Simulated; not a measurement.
# GaIr: the cost of one run

Computed with an electronic-structure code (DFT PBE, scalar-relativistic, plane waves, PAW, unless a step's input says otherwise).

1 further run of the same task is left out (it didn't finish).

## (1) The starting structure

The structure is hexagonal, space group P6/mmm (No. 191). The conventional cell has a = 4.102 Å, b = 4.102 Å, c = 4.952 Å, α = 90.00°, β = 90.00°, γ = 120.00°. Ga (site symmetry 6/mmm) has 2 Ga at 2.48 Å as nearest neighbours. Ga (site symmetry 6/mmm) has 6 Ir at 2.37 Å and 2 Ga at 2.48 Å as nearest neighbours. Ir (site symmetry -6m2) is surrounded by 3 Ir at 2.37 Å and 3 Ga at 2.37 Å.

Coordinates:

```
CELL_PARAMETERS angstrom
4.10165 0.00000 0.00000
-2.05083 3.55214 0.00000
0.00000 0.00000 4.95160
ATOMIC_POSITIONS crystal
Ga 0.00000 0.00000 0.50000
Ga 0.00000 0.00000 0.00000
Ir 0.33333 0.66667 0.00000
Ir 0.66667 0.33333 0.00000
```

Recipe of the guess: random cell by space group and Wyckoff sites (P6/mmm, No. 191). The dimensions are guesses.

## (2) A first look at the guess

The input, input.yaml:

```yaml
crystal:
  lattice:
    - [4.1016541, 0.0, 0.0]
    - [-2.05082705, 3.55213664, 0.0]
    - [0.0, 0.0, 4.95160482]
  atoms:
    - { symbol: Ga, position: [0.0, 0.0, 0.5] }
    - { symbol: Ga, position: [0.0, 0.0, 0.0] }
    - { symbol: Ir, position: [0.33333333, 0.66666667, 0.0] }
    - { symbol: Ir, position: [0.66666667, 0.33333333, 0.0] }
basis:
  ecutwfc: 420
kpoints:
  mp_grid: { grid: [6, 6, 4] }
hamiltonian:
  xc: pbe
scf:
  occupations: { method: gaussian, width: 0.1 }
  lower_state_search: "off"
output:
  forces: true
  stress: true
  eigenvalues: true
```

Command:

```console
dft run input.yaml --threads 1 --pin off --max-ram 2560MiB --backend cpu --events-out ev --progress --plain --runs-dir out
```

**Question.** How long does this run take on 1 thread of Arm Neoverse V1, shared host, and how much memory does it need?

About 3.4 s, with a peak of 0.35 GiB.
